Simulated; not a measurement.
# Ta2O5: one candidate of a structure search, part 4 of 4

Where does this trial cell of Ta2O5 go when cell and atoms are let free?

DFT PBE, scalar-relativistic, plane waves, PAW.

**6. Changed: ecutrho_ratio 12, occupations.width 0.001**

input.yaml reads:

```yaml
crystal:
  lattice:
    - [3.6464126694, 0.0, 0.0]
    - [-1.8232063347, 3.1578860044, 0.0]
    - [0.0, 0.0, 9.8212559882]
  atoms:
    - { symbol: Ta, position: [0.0, 0.0, 0.8082077251] }
    - { symbol: Ta, position: [0.0, 0.0, 0.1917922749] }
    - { symbol: O, position: [0.3333333333, 0.6666666667, 0.2252186683] }
    - { symbol: O, position: [0.6666666667, 0.3333333333, 0.2252186683] }
    - { symbol: O, position: [0.6666666667, 0.3333333333, 0.7747813317] }
    - { symbol: O, position: [0.3333333333, 0.6666666667, 0.7747813317] }
    - { symbol: O, position: [0.0, 0.0, 0.0] }
basis:
  ecutwfc: 420
  ecutrho_ratio: 12
kpoints:
  mp_grid: { grid: [12, 12, 4] }
hamiltonian:
  xc: pbe
scf:
  occupations: { method: gaussian, width: 0.001 }
output:
  forces: true
  eigenvalues: true
  stress: true
```

Run with:

```sh
$ dft run input.yaml --threads 1 --pin off --max-ram 2560MiB --backend cpu --events-out ev --progress --plain --runs-dir out
```

The log of the run, shortened:

```text
Warning: RAYON_NUM_THREADS=1 ignored (pool sized by the plan → 1); use --threads N
[...]
Pseudopotentials: kind: paw
Pseudopotential: Ta, paw, valence charge 13, recommended cutoff 420 eV (normal), Ta.paw
Pseudopotential: O, paw, valence charge 6, recommended cutoff 420 eV (normal), O.paw
Functional definition: PBE
[...]
Crystal: 7 atoms, lattice volume = 113.091 Å³
[...]
  atom   4  O     -0.00000000     0.00000000     0.00004411
  atom   5  O     -0.00000000     0.00000000    -0.00004411
  atom   6  O      0.00000000    -0.00000000    -0.00004411
  atom   7  O     -0.00000000    -0.00000000     0.00000000
[...]
--- Stress (GPa, compression-positive) ---
        0.003633      -0.000000       0.000000
       -0.000000       0.003633      -0.000000
        0.000000      -0.000000       0.044238
  P = ⅓ Tr σ = 0.0172 GPa (0.172 kbar)
--- Band table (eV; the first three rows and the last of 57) ---
[...]
```

Wall time 32 s (1 thread of Intel Xeon at 2.50GHz (Skylake/Cascade Lake), shared host); peak memory 0.68 GiB.

| run | ending | energy change | pressure (GPa) | gap (eV) | force (eV/Å) | cycles | time |
| --- | --- | --- | --- | --- | --- | --- | --- |
| step 5 | converged | 0 | 0.0 | 0.82 | 0.00 | - | 15 min |
| variant | converged | 0.0 meV/atom (σ→0) | 0.0 | 0.82 | 0.00 | 9 | 32 s |

Changing the numerical grids and smearing leaves the energy as it was (0.0 meV/atom).

**7. Relaxation repeated from the relaxed cell**

input.yaml reads:

```yaml
crystal:
  lattice:
    - [3.6464126694, 0.0, 0.0]
    - [-1.8232063347, 3.1578860044, 0.0]
    - [0.0, 0.0, 9.8212559882]
  atoms:
    - { symbol: Ta, position: [0.0, 0.0, 0.8082077251] }
    - { symbol: Ta, position: [0.0, 0.0, 0.1917922749] }
    - { symbol: O, position: [0.3333333333, 0.6666666667, 0.2252186683] }
    - { symbol: O, position: [0.6666666667, 0.3333333333, 0.2252186683] }
    - { symbol: O, position: [0.6666666667, 0.3333333333, 0.7747813317] }
    - { symbol: O, position: [0.3333333333, 0.6666666667, 0.7747813317] }
    - { symbol: O, position: [0.0, 0.0, 0.0] }
basis:
  ecutwfc: 420
kpoints:
  mp_grid: { grid: [12, 12, 4] }
hamiltonian:
  xc: pbe
scf:
  occupations: { method: gaussian, width: 0.02 }
output:
  forces: true
  stress: true
  eigenvalues: true
  write_density: true
  write_potential: true
  elf: true
  volumetric_format: npy
relax:
  adjacent_minimum: "off"
  f_tol: 0.01
  max_steps: 80
  cell: { stress_tol: 0.05 }
```

Run with:

```sh
$ dft run input.yaml --threads 1 --pin off --max-ram 2560MiB --backend cpu --events-out ev --progress --plain --runs-dir out
```

The log of the run, shortened:

```text
Warning: RAYON_NUM_THREADS=1 ignored (pool sized by the plan → 1); use --threads N
[...]
[... 4 set-up lines as earlier in the session ...]
[...]
Crystal: 7 atoms, lattice volume = 113.091 Å³
Basis set: ecut = 420 eV, 2193 PW (Γ), exchange–correlation on 50×50×144 points (8 copies of the dense FFT grid, shifted against one another)
[...]
WARN: The input density's exchange-correlation potential varies sharply where the density is thin. Do not read a vacuum level from v_tot or v_xc, or from such a field of the output density. On a cell that repeats whose density bears no net charge and no dipole along the vacuum's axis use [...]
  cell:  # Å, volume = 113.0913 Å³
    - [3.6464126694104917, 0.0, 0.0]
    - [-1.8232063347052458, 3.157886004390914, 0.0]
    - [0.0, 0.0, 9.8212559882]
  atoms:
    - { symbol: Ta, position: [0.0, 0.0, 0.8082077251] }
    - { symbol: Ta, position: [0.0, 0.0, 0.1917922749] }
    - { symbol: O, position: [0.3333333333333333, 0.6666666666666666, 0.22521866830000004] }
    - { symbol: O, position: [0.6666666666666665, 0.3333333333333333, 0.22521866830000004] }
    - { symbol: O, position: [0.6666666666666665, 0.3333333333333333, 0.7747813317] }
    - { symbol: O, position: [0.3333333333333333, 0.6666666666666666, 0.7747813317] }
    - { symbol: O, position: [0.0, 0.0, 0.0] }
```

Wall time 67 s (1 thread of Intel Xeon at 2.50GHz (Skylake/Cascade Lake), shared host); peak memory 0.5 GiB.

The steps of the relaxation:

| step | E - E(step 1) (eV/cell) | largest force component (eV/Å) | pressure (GPa) | volume (Å³) |
| --- | --- | --- | --- | --- |
| 1 | 0.0000 | 0.0007 | 0.02 | 113.09 |
| 2 | 0.0000 | 0.0006 | 0.02 | 113.09 |

Step 1 is the start. Step 2 repeats the geometry before it on a plane-wave basis chosen anew for that cell, so its energy need not be comparable with the rows above.

|  | before | after | change |
| --- | --- | --- | --- |
| a (Å) | 3.646 | 3.646 | 0.0 % |
| b (Å) | 3.646 | 3.646 | 0.0 % |
| c (Å) | 9.821 | 9.821 | 0.0 % |
| volume (Å³/atom) | 16.16 | 16.16 | 0.0 % |
| shortest distance (Å) | 1.884 | 1.884 | 0.0 % |
| space group (0.01 Å) | P6/mmm | P6/mmm | same |

The run keeps the 24 symmetry operations of the start, so it could not have lowered the symmetry.

Density in a lattice plane of the grid's cell (edges 3.65 and 9.82 Å, at 0.000 of the third edge), which holds Ta and O.

Values in e/Å³, 12 rows by 6 columns:
```
1.22 0.47 0.08 0.04 0.08 0.47
4.03 2.87 0.27 0.23 0.27 2.87
3.65 1.36 0.30 0.33 0.30 1.36
0.06 0.05 0.05 0.06 0.05 0.05
0.00 0.00 0.00 0.01 0.00 0.00
0.00 0.00 0.00 0.00 0.00 0.00
0.00 0.00 0.00 0.01 0.00 0.00
0.06 0.05 0.05 0.06 0.05 0.05
3.65 1.36 0.30 0.33 0.30 1.36
4.03 2.87 0.27 0.23 0.27 2.87
1.22 0.47 0.08 0.04 0.08 0.47
7.70 1.90 0.11 0.02 0.11 1.90
```
Columns run along the first of these edges and rows up along the second, over one cell in 6 and 12 even steps from the bottom left corner. Atoms in the plane (fractional): Ta at (0.00, 0.81), Ta at (0.00, 0.19), O at (0.00, 0.00).

ELF in the same plane.

Ten even steps from ' ' (0.00) to '@' (0.79):
```
@@@@**      **@@
--::          ::
**@@::......::@@
  ##--......--##
@@%%..........%%
--......  ......
                
                
                
                
                
                
                
--......  ......
@@%%..........%%
  ##--......--##
**@@::......::@@
--::          ::
@@@@**      **@@
::@@@@::  ::@@@@
```
Columns run along the first of these edges and rows up along the second, over one cell in 8 and 20 even steps from the bottom left corner. Atoms in the plane (fractional): Ta at (0.00, 0.81), Ta at (0.00, 0.19), O at (0.00, 0.00).

Both are smooth fields of the valence electrons: close to the nuclei they are not physical.

Maxima of ELF outside the ion cores: 0.85 in the shell around O, 0.6 Å from O; 0.82 beside O, off the lines to its neighbours, 0.7 Å from O.

**8. What came out**

This closing draws on all 4 parts. Changes of volume or cell count from the first structure of part 1.

| quantity | value |
| --- | --- |
| symmetry at the end (tolerance 0.02 Å) | space group P6/mmm (No. 191) |
| conventional cell | a = 3.646 Å, b = 3.646 Å, c = 9.821 Å, α = 90.00°, β = 90.00°, γ = 120.00° |
| volume | 16.16 Å³/atom |
| energy over the elements (uncorrected; H, N, O, F and Cl as molecules) | -2.14 eV/atom |
| gap on the mesh | 0.82 eV |

The space group P6/mmm (No. 191) is kept, and the volume per atom grows by 17.7 % from the first guess. A negative formation energy is needed for stability but isn't enough; other structures and compounds were not set against it here. No finished test with a distortion of lower symmetry is shown, so the end may be a saddle point. Spin-orbit coupling is left out, which matters for the bands of Ta. Layers here are held mostly by dispersion, which this level lacks, so their spacing and the stiffness across them are unreliable there. Other magnetic orders were not searched.
